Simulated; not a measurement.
# CH4ClNSeSi: two torsions

Method: RKS PBE-D4/def2-SVP; program: unnamed code.

**1. The system as given**

9 atoms, charge 0, spin multiplicity 1.

Atoms are counted from 1 here; the program's logs count them from 0.

Bond lengths: N1–C2 1.277 Å, N1–H6 1.038 Å, C2–Se3 1.941 Å, C2–Si4 1.910 Å, Se3–H7 1.489 Å, Si4–Cl5 2.084 Å, Si4–H8 1.500 Å, Si4–H9 1.500 Å. Angles: C2–N1–H6 110.1°, N1–C2–Se3 117.3°, N1–C2–Si4 127.0°, Se3–C2–Si4 115.6°, C2–Se3–H7 94.2°, C2–Si4–Cl5 105.6°, C2–Si4–H8 110.9°, C2–Si4–H9 110.8°, Cl5–Si4–H8 109.6°, Cl5–Si4–H9 109.4°, H8–Si4–H9 110.4°.

Coordinates:

```
N     0.5090    1.7134   -0.8424
C     0.6156    0.5684   -0.2864
Se    2.4084   -0.0955    0.0509
Si   -0.8083   -0.5629    0.2985
Cl   -2.5641    0.3941   -0.2891
H    -0.4920    1.9619   -0.9592
H     1.9415   -1.4091    0.5752
H    -0.7260   -1.9103   -0.3561
H    -0.7956   -0.7062    1.7915
```

This geometry comes from a loose relaxation at PBE in a small basis, which is not shown.

**3. Setting up the map**

- dihedral Si4–C2–Se3–H7: 10 values from −180 to 144 °, periodic
- dihedral H6–N1–C2–Si4: 10 values from −180 to 144 °, periodic

Relaxed at each point: all other coordinates. Energies count from the relaxed molecule at the same level. Points are written as (first, second).

(The set-up runs are not shown.)

**4. Point (0°, 0°)**

input.yaml reads:

```yaml
crystal:
  periodic: [false, false, false]
  atoms:
    - { symbol: "N", position_ang: [0.508287, 1.701429, -0.866939] }
    - { symbol: C, position_ang: [0.615886, 0.566525, -0.290574] }
    - { symbol: Se, position_ang: [2.409461, -0.098483, 0.039802] }
    - { symbol: Si, position_ang: [-0.808072, -0.568383, 0.285941] }
    - { symbol: Cl, position_ang: [-2.565836, 0.430694, -0.224029] }
    - { symbol: H, position_ang: [-0.493698, 1.944205, -0.990139] }
    - { symbol: H, position_ang: [1.94366, -1.361546, 0.678253] }
    - { symbol: H, position_ang: [-0.760533, -1.890436, -0.420781] }
    - { symbol: H, position_ang: [-0.760754, -0.770207, 1.771366] }
basis:
  gaussian: { orbitals: def2-SVP }
hamiltonian:
  xc: pbe
  dispersion: d4
output:
  forces: true
relax:
  f_tol: 0.02
  max_steps: 50
  escape_saddle: false
  constraints: [{ sites: [3, 1, 2, 6] }, { sites: [5, 0, 1, 3] }]
scf:
  lower_state_search: "off"
```

On the command line:

```sh
dft run input.yaml --threads 1 --pin off --max-ram 2560MiB --backend cpu --events-out ev --progress --plain --runs-dir out
```

**Question.** How long does this run take on 1 thread of Intel Xeon 6975P-C (Granite Rapids), shared host, and how much memory does it need?

About 2 s, with a peak of 0.18 GiB.
